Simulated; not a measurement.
# 6 H2O + 1 CH3CN in a periodic box: molecular dynamics, part 2 of 2

The plan is to see how the packed molecules move, order and perhaps react. The start is relaxed first. Runs: 300 steps of 0.5 fs under a Langevin thermostat at 1000 K; 400 steps of 0.5 fs under a Langevin thermostat at 1000 K. The molecules were packed at random to 0.714 g/cm³.

DFT PBE+D3(BJ), plane waves, PAW, scalar-relativistic, no spin polarisation. The steps go on from the part before.

## 7. Frames from the trajectory

Positions (Å) and forces (eV/Å):

```xyz
24
Lattice="7.028 0.000 0.000 0.000 7.028 0.000 0.000 0.000 7.028" Properties=species:S:1:pos:R:3:forces:R:3 pbc="T T T" time_fs=37.5 T=860 dE=1.8943
O     1.183    3.889    5.084   -1.540   -0.816    1.069
H     0.522    3.953    4.360    0.377    0.077   -0.292
H     0.647    3.397    5.794    1.213    0.844   -1.161
O     7.010    4.220    2.118    0.656    1.579   -1.796
H     7.176    4.825    1.252   -0.179   -1.471    2.197
H     6.215    3.716    1.891   -0.296   -0.031   -0.092
O     1.368    1.237    2.954    0.984   -1.302   -1.673
H     1.942    1.993    3.171   -0.132    0.056   -0.235
H     1.813    0.760    2.147   -0.939    1.347    2.203
O     2.937    0.989    6.134   -0.519    0.637   -0.359
H     2.822    0.481    5.322   -0.395    0.114   -0.595
H     3.538    0.426    6.598    0.891   -0.765    0.931
O     0.716    5.904    7.104   -0.786    0.566    1.788
H     1.377    6.517    7.481   -0.021   -0.406   -0.652
H     0.834    5.790    6.173    0.577   -0.263   -1.282
O     4.397    3.385    1.566    0.953   -1.152    0.574
H     3.978    3.056    0.781   -0.561   -0.288   -1.046
H     3.966    4.214    1.747   -0.800    1.395    0.237
C     5.136    0.639    2.230   -2.582   -2.140    2.660
C     4.039   -0.262    1.906   -2.927   -4.665   -0.639
N     3.192   -1.130    1.692    3.848    4.472    0.874
H     5.369    0.488    3.323    0.269   -0.056   -0.948
H     5.914    0.498    1.577    2.284   -0.232   -1.496
H     4.683    1.575    2.181   -0.374    2.499   -0.267
24
Lattice="7.028 0.000 0.000 0.000 7.028 0.000 0.000 0.000 7.028" Properties=species:S:1:pos:R:3:forces:R:3 pbc="T T T" time_fs=75.0 T=863 dE=2.3349
O     1.317    4.185    4.924   -0.191    0.279   -0.348
H     0.843    4.015    4.099   -0.245    0.774   -0.848
H     1.524    3.293    5.170    0.423   -1.049    0.914
O     7.277    4.637    2.230   -0.996   -1.427    0.402
H     7.351    5.399    1.612   -0.553   -0.712   -0.196
H     6.543    3.998    1.949    1.050    1.718   -0.113
O     1.652    0.872    2.673   -2.848    2.455   -2.744
H     1.161    1.789    2.787    1.361   -2.184   -0.040
H     1.355    0.721    1.658    1.175    0.167    2.906
O     2.673    1.172    6.438    1.588    2.125   -1.815
H     2.094    0.776    5.793   -1.305   -1.348   -0.023
H     3.183    1.687    5.726   -0.185   -0.504    1.664
O     0.830    6.046    6.812   -0.260    1.111    1.258
H     1.575    5.659    7.348   -0.192    0.045   -1.153
H     0.559    5.505    6.060    0.540   -0.764    0.010
O     4.288    3.689    1.345    0.707   -0.217    0.574
H     3.542    3.407    0.819   -0.572   -0.315   -0.499
H     3.934    4.516    1.738    0.019   -0.024   -0.123
C     4.742    0.814    2.031    1.679   -0.585    0.726
C     3.853   -0.249    1.605    2.796    2.752    1.520
N     3.084   -1.027    1.305   -1.836   -2.131   -0.820
H     4.509    1.230    3.018   -0.493   -0.597    0.345
H     5.880    0.576    2.127   -1.949    0.036   -0.749
H     4.547    1.706    1.457    0.286    0.394   -0.844
24
Lattice="7.028 0.000 0.000 0.000 7.028 0.000 0.000 0.000 7.028" Properties=species:S:1:pos:R:3:forces:R:3 pbc="T T T" time_fs=112.5 T=951 dE=2.2874
O     1.456    4.490    4.869    0.075    0.230    1.347
H     1.621    5.117    4.178    0.080    0.877   -0.854
H     1.455    3.673    4.394   -0.075   -1.189   -0.395
O     7.277    4.841    2.296    1.098    0.063   -1.408
H     7.929    5.036    1.510   -2.336   -0.556    1.511
H     6.431    4.438    1.964    0.902    0.490   -0.212
O     1.714    0.976    2.351   -0.149   -0.255    0.058
H     1.463    1.925    2.513   -0.662   -1.582   -0.547
H     1.045    0.312    1.981    0.643    2.020    0.549
O     2.726    1.682    6.189   -1.889    0.082    1.226
H     2.767    2.281    6.980   -0.092   -0.440   -0.773
H     1.812    1.248    6.382    1.933    0.240   -0.480
O     0.965    6.323    6.804    0.055    0.016    0.468
H     1.745    5.715    6.967   -0.543    0.914   -0.741
H     0.501    5.998    6.014    0.227   -0.423    0.109
O     4.220    3.563    1.369    0.889   -2.173   -0.910
H     4.310    2.946    0.565   -0.192    1.488    1.427
H     3.550    4.229    1.171   -0.159    0.753   -0.512
C     4.907    0.824    1.770   -0.195   -0.507   -0.775
C     3.944   -0.150    1.218    0.660   -1.099    1.096
N     3.348   -1.079    0.830    0.383    1.185    0.350
H     4.437    1.643    2.350   -0.011   -0.176   -0.677
H     5.724    0.424    2.407   -0.663   -0.594   -0.266
H     5.419    1.133    0.836    0.023    0.634    0.408
24
Lattice="7.028 0.000 0.000 0.000 7.028 0.000 0.000 0.000 7.028" Properties=species:S:1:pos:R:3:forces:R:3 pbc="T T T" time_fs=150.0 T=879 dE=2.7889
O     1.851    4.472    4.971    0.664    1.235   -0.599
H     1.507    4.457    4.067   -0.158    0.168   -0.756
H     1.189    4.029    5.474   -0.851   -1.316    0.769
O     7.384    4.930    2.049    1.494    1.574   -1.829
H     7.499    5.279    1.021    0.136   -0.468    2.538
H     6.617    4.391    2.061   -1.483   -1.058    0.011
O     1.763    1.320    2.256   -1.918   -1.507    2.690
H     2.277    1.512    3.079   -0.005    0.159   -0.641
H     1.019    0.758    2.754    2.059    1.376   -1.820
O     2.683    2.174    5.845   -1.561    0.087   -3.136
H     2.934    3.056    5.513    0.094   -0.135    0.511
H     3.096    1.968    6.636    1.453   -0.292    2.689
O     0.895    6.257    6.890    1.743   -2.232   -0.852
H     0.974    5.677    6.063    0.543    1.040    0.816
H     0.093    6.700    6.775   -2.327    1.558   -0.347
O     4.500    3.328    1.133    1.681   -2.147   -0.489
H     5.198    3.535    0.485   -0.113   -0.187    0.054
H     4.103    4.158    1.217   -1.730    2.869    0.216
C     5.319    0.839    1.738   -2.300   -0.471   -0.820
C     4.387   -0.188    1.076    0.803   -1.146    0.330
N     3.804   -1.123    0.631    1.198    2.470    0.960
H     4.651    1.708    2.101    0.931   -1.563    0.622
H     6.129    0.344    2.339   -1.103    0.372   -0.241
H     5.744    1.469    0.966    0.748   -0.387   -0.674
```

On run 1: Against a set 1000 K the second half averages 929 K with a spread of 106 K (in equilibrium 24 atoms would scatter by about 167 K, over a far longer run). Over the second half H atoms stand 1.3 Å (root mean square) from where they began, and the farthest move is 2.8 Å.

## 8. Run 2

400 steps of 0.5 fs under a Langevin thermostat at 1000 K, starting from the last frame of an earlier run, with new velocities.

The input, input.yaml:

```yaml
crystal:
  lattice:
    - [7.027781, 0.0, 0.0]
    - [0.0, 7.027781, 0.0]
    - [0.0, 0.0, 7.027781]
  atoms:
    - { symbol: O, position: [0.26332081, 0.63631669, 0.70739679] }
    - { symbol: H, position: [0.21449067, 0.6341816, 0.57874826] }
    - { symbol: H, position: [0.16912836, 0.57322492, 0.77896622] }
    - { symbol: O, position: [1.05067718, 0.70145807, 0.29151522] }
    - { symbol: H, position: [1.06698974, 0.75118649, 0.14530569] }
    - { symbol: H, position: [0.94155702, 0.62477239, 0.29330755] }
    - { symbol: O, position: [0.25082023, 0.1878838, 0.32101791] }
    - { symbol: H, position: [0.32393906, 0.21513098, 0.43817562] }
    - { symbol: H, position: [0.14494981, 0.10780041, 0.39181197] }
    - { symbol: O, position: [0.38178065, 0.30933705, 0.83174455] }
    - { symbol: H, position: [0.4174622, 0.43480647, 0.78439378] }
    - { symbol: H, position: [0.44050321, 0.28008379, 0.94422958] }
    - { symbol: O, position: [0.12731703, 0.89035035, 0.98038601] }
    - { symbol: H, position: [0.13855682, 0.80781714, 0.86266531] }
    - { symbol: H, position: [0.013203, 0.95329395, 0.96400294] }
    - { symbol: O, position: [0.6403832, 0.4735982, 0.16125915] }
    - { symbol: H, position: [0.73963124, 0.50298132, 0.06904691] }
    - { symbol: H, position: [0.5838275, 0.59160182, 0.17318994] }
    - { symbol: C, position: [0.7568701, 0.11941815, 0.24727242] }
    - { symbol: C, position: [0.62416443, -0.02671996, 0.15316454] }
    - { symbol: "N", position: [0.54127699, -0.15981289, 0.08981387] }
    - { symbol: H, position: [0.66184121, 0.24305065, 0.29895129] }
    - { symbol: H, position: [0.87209447, 0.04899129, 0.33281055] }
    - { symbol: H, position: [0.81729376, 0.20904257, 0.13741477] }
basis:
  ecutwfc: 420.0
kpoints:
  mp_grid: { grid: [1, 1, 1] }
hamiltonian:
  xc: pbe
  dispersion: d3bj
scf:
  occupations: { method: fermi_dirac, width: 0.05 }
  lower_state_search: "off"
md:
  timestep: 0.5
  n_steps: 400
  ensemble: nvt_langevin
  temperature: 1000.0
  initial_velocities: maxwell_boltzmann
  seed: 437415
  friction: 0.005
```

Command:

```bash
$ dft run input.yaml --threads 1 --pin off --max-ram 3072MiB --backend cpu --events-out ev --progress --plain --runs-dir out
```

The program printed, cut to the lines that bear on the results:

```text
Warning: md: disabling space-group detection — thermal motion breaks the input geometry's symmetry, so no spatial operation reduces the k-mesh or symmetrises the density; time reversal is kept, so that k and −k are solved as one point where they differ and the mesh holds both, and exact [...]
Warning: RAYON_NUM_THREADS=1 ignored (pool sized by the plan → 1); use --threads N
[...]
Pseudopotentials: kind: paw
Pseudopotential: O, paw, valence charge 6, recommended cutoff 420 eV (normal), O.paw
Pseudopotential: H, paw, valence charge 1, recommended cutoff 420 eV (normal), H.paw
[...]
md step     4: t =     2.00 fs  T =   960.8 K  F+E_penalty+E_count = -4529.04217947 eV  E_kin = 2.980577 eV  (8 SCF iters, 3 dispersion substeps)
[...]
md step     6: t =     3.00 fs  T =   929.7 K  F+E_penalty+E_count = -4528.99251336 eV  E_kin = 2.884050 eV  (5 SCF iters, 3 dispersion substeps)
[...]
md step     8: t =     4.00 fs  T =   950.6 K  F+E_penalty+E_count = -4529.07405203 eV  E_kin = 2.948905 eV  (6 SCF iters, 3 dispersion substeps)
md step     9: t =     4.50 fs  T =  1011.3 K  F+E_penalty+E_count = -4529.20407133 eV  E_kin = 3.137279 eV  (6 SCF iters, 3 dispersion substeps)
md step    10: t =     5.00 fs  T =  1037.3 K  F+E_penalty+E_count = -4529.29914763 eV  E_kin = 3.217918 eV  (8 SCF iters, 3 dispersion substeps)
```

## 9. The log goes on: dynamics from the last frame of the run before

The log, continued, cut to the lines that bear on the results:

```text
md step    11: t =     5.50 fs  T =  1007.8 K  F+E_penalty+E_count = -4529.31184744 eV  E_kin = 3.126381 eV  (6 SCF iters, 3 dispersion substeps)
[...]
md step    24: t =    12.00 fs  T =   856.2 K  F+E_penalty+E_count = -4529.09684570 eV  E_kin = 2.656111 eV  (6 SCF iters, 3 dispersion substeps)
[...]
md step    37: t =    18.50 fs  T =   939.2 K  F+E_penalty+E_count = -4529.00310352 eV  E_kin = 2.913625 eV  (6 SCF iters, 3 dispersion substeps)
[...]
  atom   3  H      0.03916570    -0.91994713    -1.55766164
  atom   4  O      3.13906954    -1.21331698     0.73350826
  atom   5  H     -1.42295372     1.28044239     1.53920246
  atom   6  H     -2.34606859    -0.08126522    -2.16542826
  atom   7  O     -0.10214263     1.20944193     0.96609855
  atom   8  H      1.32929465    -0.10765630    -0.49465395
[...]
--- MD trajectory: 400 steps, t = 0.0 → 200.0 fs ---
  final state: T = 1098.8 K   F+E_penalty+E_count = -4528.56612526 eV   E_kin = 3.408751 eV
```

It took 5.9 min on 1 thread of Intel Xeon 6975P-C (Granite Rapids), shared host; peak memory 0.49 GiB.

## 10. Frames and traces

One step in 29; energies are changes from step 0; msd is the mean square displacement from the start, the centre of mass held:

```csv
time (fs),T (K),potential energy change (meV/atom),msd H (Å²),msd O (Å²),msd N (Å²),msd C (Å²)
0.0,958,0.0,0.000,0.000,0.000,0.000
14.5,772,2.7,0.233,0.026,0.017,0.069
29.0,949,-4.5,0.501,0.100,0.103,0.144
43.5,915,7.7,0.816,0.192,0.230,0.259
58.0,1016,-3.0,1.034,0.322,0.407,0.360
72.5,847,-7.6,1.612,0.461,0.518,0.426
87.0,905,0.0,1.990,0.629,0.656,0.559
101.5,907,14.0,2.351,0.822,0.707,0.751
116.0,915,17.2,2.669,1.090,0.981,0.878
130.5,897,18.2,3.302,1.392,1.284,0.904
145.0,899,15.9,3.868,1.738,1.417,1.007
159.5,952,8.1,4.170,2.085,1.445,1.022
174.0,1215,-5.1,4.156,2.405,1.457,1.185
188.5,1464,-24.0,4.405,2.620,1.525,1.375
200.0,1099,11.8,4.809,2.813,1.599,1.657
```

time (fs), T (K) and a bar:
```
      0.0        958 ###########
      8.5        993 ##############
     17.5        906 ########
     26.0        920 #########
     35.0        795 
     43.5        915 ########
     52.0       1096 #####################
     61.0       1227 ##############################
     69.5        889 #######
     78.5        943 ##########
     87.0        905 ########
     95.5        962 ############
    104.5       1000 ##############
    113.0       1079 ####################
    121.5       1025 ################
    130.5        897 #######
    139.0        860 #####
    148.0        855 ####
    156.5       1030 ################
    165.0       1174 ##########################
    174.0       1215 #############################
    182.5       1092 #####################
    191.5       1195 ############################
    200.0       1099 #####################
```

Pair distribution over the second half of the run:

| r (Å) | g H–H | g O–H | g O–O |
| --- | --- | --- | --- |
| 0.68 | 0.00 | 0.00 | 0.00 |
| 0.84 | 0.00 | 4.68 | 0.00 |
| 1.00 | 0.00 | 17.59 | 0.00 |
| 1.16 | 0.00 | 1.63 | 0.00 |
| 1.32 | 0.38 | 0.00 | 0.00 |
| 1.48 | 2.19 | 0.02 | 0.00 |
| 1.64 | 2.05 | 0.20 | 0.00 |
| 1.80 | 1.00 | 0.34 | 0.00 |
| 1.96 | 0.79 | 0.38 | 0.00 |
| 2.12 | 0.61 | 0.38 | 0.00 |
| 2.28 | 0.72 | 0.59 | 0.00 |
| 2.44 | 0.82 | 0.87 | 0.53 |
| 2.60 | 0.73 | 0.83 | 0.82 |
| 2.76 | 0.87 | 0.62 | 0.74 |
| 2.92 | 0.85 | 0.77 | 1.21 |
| 3.08 | 0.84 | 1.04 | 2.31 |
| 3.24 | 1.04 | 1.11 | 1.58 |
| 3.40 | 1.15 | 1.09 | 0.81 |

First peaks of g(r) (not always the tallest), and, where a minimum follows, the mean number of second-named atoms round a first-named one up to the next minimum:

```csv
pair,peak (Å),height,minimum (Å),neighbours
H–H,1.56,2.4,2.12,1.6
O–H,1.00,17.6,1.32,2.0
O–O,3.08,2.3,-,-
```

## 11. Frames from the trajectory

Extended XYZ, with forces in eV/Å:

```xyz
24
Lattice="7.028 0.000 0.000 0.000 7.028 0.000 0.000 0.000 7.028" Properties=species:S:1:pos:R:3:forces:R:3 pbc="T T T" time_fs=50.0 T=804 dE=0.5068
O     2.281    4.678    4.694   -1.370    1.017    0.895
H     1.698    5.473    4.970    1.191   -1.575   -0.771
H     1.628    4.044    4.329    0.242    0.549   -0.198
O     7.197    5.015    2.803   -2.094   -0.014   -2.776
H     6.969    5.527    1.848    0.672   -2.144    3.269
H     6.540    4.219    2.895    1.161    2.115   -0.747
O     1.780    1.133    2.502   -0.908   -1.000    1.573
H     2.272    1.226    3.348   -0.379   -0.205   -0.197
H     2.324    1.608    1.915    1.182    1.392   -1.316
O     2.972    2.046    5.732    0.846   -7.452    0.436
H     2.794    2.883    5.900   -1.239    6.989    0.945
H     2.732    1.596    6.601    0.459    0.520   -1.661
O     0.488    6.327    6.938    1.341    3.736    2.354
H     0.784    5.452    6.858    1.038   -2.380   -0.252
H     1.232    6.774    7.559   -2.220   -1.506   -1.793
O     4.533    3.523    1.416    0.379   -1.939    1.539
H     5.227    3.221    0.836    0.534   -0.279   -0.533
H     4.203    4.292    0.971   -0.843    1.290   -0.808
C     4.949    0.536    1.305    2.204   -0.222    0.625
C     4.330   -0.597    0.703    0.440    2.670   -0.965
N     3.742   -1.404    0.139   -1.069   -1.281   -0.682
H     4.262    1.385    1.489    0.092   -0.578    0.802
H     5.451   -0.072    2.139   -0.532    1.804    0.217
H     5.821    1.087    0.783   -1.128   -1.508    0.044
24
Lattice="7.028 0.000 0.000 0.000 7.028 0.000 0.000 0.000 7.028" Properties=species:S:1:pos:R:3:forces:R:3 pbc="T T T" time_fs=100.0 T=1133 dE=-0.3844
O     2.580    4.843    4.378    0.657    0.749    0.182
H     3.529    4.836    4.630   -0.430   -0.312   -0.139
H     2.308    5.638    4.890   -0.159   -0.604   -0.419
O     6.657    4.944    3.357   -1.348    0.171    2.858
H     7.080    4.981    2.550    2.320    0.294   -2.953
H     5.793    4.690    3.026   -0.873   -0.532    0.053
O     1.968    1.129    2.746   -1.114    1.282   -0.178
H     1.439    0.423    2.341    0.039   -0.367   -0.084
H     1.355    1.918    2.617    1.079   -0.970    0.342
O     3.078    1.715    5.700    2.169    1.827   -1.450
H     3.254    1.800    4.716   -0.269    0.107    1.268
H     2.463    1.026    5.700   -1.832   -1.872    0.193
O     0.589    5.985    7.614   -3.693    0.278   -0.703
H    -0.310    6.011    7.065    2.861   -0.164    1.374
H     1.293    6.050    6.969    0.815   -0.277   -0.472
O     4.708    3.519    1.770   -1.190    0.165   -1.819
H     4.958    3.092    0.877   -0.734    1.120    1.762
H     3.831    4.017    1.578    1.746   -1.144    0.092
C     4.844    0.188    1.294   -0.176    0.482   -1.130
C     4.006   -0.605    0.438   -0.518   -1.754    1.009
N     3.220   -1.405    0.104    0.547    0.704   -0.563
H     4.860    1.125    0.724    0.222    0.469    0.824
H     4.348    0.192    2.258   -0.381    0.652    0.321
H     5.854   -0.166    1.487    0.263   -0.306   -0.367
24
Lattice="7.028 0.000 0.000 0.000 7.028 0.000 0.000 0.000 7.028" Properties=species:S:1:pos:R:3:forces:R:3 pbc="T T T" time_fs=150.0 T=947 dE=0.2196
O     2.980    4.798    3.929    1.016   -0.047   -1.170
H     3.972    4.741    3.900   -0.689    0.239   -0.084
H     2.844    4.724    4.863   -0.531   -0.138    1.343
O     5.783    4.913    3.681   -2.678    1.804   -1.428
H     6.367    5.479    4.114    2.003    1.152    1.167
H     5.957    4.016    3.773    1.060   -2.764    0.667
O     1.708    1.295    2.963   -0.445   -1.758    1.224
H     1.119    1.210    2.220   -0.338    0.046   -0.780
H     2.279    2.029    2.878    0.692    1.690   -0.247
O     3.182    1.626    5.700   -2.219   -3.055    1.540
H     2.919    0.715    5.236    0.700    2.553    1.046
H     2.675    1.472    6.618    1.527    0.608   -2.740
O     0.491    5.889    8.453    4.187   -1.666    2.199
H    -0.171    6.196    7.928   -2.772    1.249   -2.805
H     1.322    5.694    7.909   -1.386    0.403    0.482
O     4.782    3.130    2.220    0.949    1.385   -0.638
H     5.190    4.072    2.099   -1.123   -2.123    0.159
H     3.819    3.253    2.234    0.119    0.512    0.068
C     4.664    0.085    1.256    0.325    0.072    2.126
C     3.623   -0.717    0.686   -0.165    0.015   -1.546
N     2.961   -1.321   -0.066   -0.015    0.004    0.889
H     5.486    0.162    0.448   -1.201    0.507    1.333
H     4.294    1.036    1.810    0.668   -1.025   -1.683
H     4.986   -0.484    2.191    0.315    0.338   -1.122
24
Lattice="7.028 0.000 0.000 0.000 7.028 0.000 0.000 0.000 7.028" Properties=species:S:1:pos:R:3:forces:R:3 pbc="T T T" time_fs=200.0 T=1099 dE=0.2844
O     2.782    4.295    3.848    2.547    1.521    2.034
H     3.822    4.525    3.856   -2.536   -0.379   -0.122
H     2.608    4.732    4.761    0.039   -0.920   -1.558
O     5.540    5.507    4.297    3.139   -1.213    0.734
H     6.120    5.143    3.507   -1.423    1.280    1.539
H     6.269    5.538    5.066   -2.346   -0.081   -2.165
O     1.473    1.619    3.324   -0.102    1.209    0.966
H     0.567    1.776    3.720    1.329   -0.108   -0.495
H     2.086    2.350    3.687   -1.330   -1.043   -0.476
O     3.310    1.646    5.887    4.558   -3.189   -2.322
H     2.435    1.529    5.937   -5.329   -0.537    0.393
H     3.557    2.420    6.267    0.885    3.778    1.976
O     0.255    5.694    9.362    3.110   -0.764   -2.407
H     1.087    5.590    8.688   -2.561    0.736    0.833
H     0.771    5.170    9.985    0.358   -0.270    1.210
O     5.002    2.589    2.190    0.304   -0.699   -1.072
H     5.742    3.133    2.412    1.207    0.692    0.041
H     4.351    2.850    2.815   -1.409    0.275    1.091
C     4.620   -0.176    1.347   -1.863    0.404   -1.680
C     3.657   -0.896    0.533   -0.382    0.073    2.052
N     2.707   -1.505    0.270   -0.448   -0.453   -0.961
H     5.515   -0.184    0.844    2.697   -0.169   -0.802
H     4.357    0.859    1.349   -0.480    0.894   -0.201
H     4.681   -0.429    2.364    0.036   -1.037    1.392
```

Reading of run 2. Against a set 1000 K the second half averages 1035 K with a spread of 143 K (in equilibrium 24 atoms would scatter by about 167 K, over a far longer run). Over the second half H atoms stand 1.9 Å (root mean square) from where they began, and the farthest move is 3.0 Å.

## 12. Summary of results

This closing draws on all 2 parts.

| quantity | value |
| --- | --- |
| relaxation of the start | 13 moves, 3.131 eV lower |
| run 1: length | 300 steps of 0.5 fs |
| run 1: temperature, first and last step | 958 and 879 K |
| run 1: temperature, second half | mean 929 K, from 667 to 1204 K |
| run 1: potential energy, second half | +96 meV/atom from this run's first step |
| run 1: mean square displacement, second half | H 1.6, N 0.838, O 0.587, C 0.306 Å² |
| run 2: length | 400 steps of 0.5 fs |
| run 2: temperature, first and last step | 958 and 1099 K |
| run 2: temperature, second half | mean 1035 K, from 761 to 1464 K |
| run 2: potential energy, second half | +8 meV/atom from this run's first step |
| run 2: mean square displacement, second half | H 3.7, O 1.8, N 1.3, C 1.1 Å² |

What this shows: Mean temperatures of the second halves: 929 K, 1035 K. In the last run: over the second half H atoms stand 1.9 Å (root mean square) from where they began, and the farthest move is 3.0 Å. A run of 200 fs with 24 atoms shows the motion but fixes no equilibrium value. The nuclei move classically, without zero-point motion, which matters most for hydrogen.
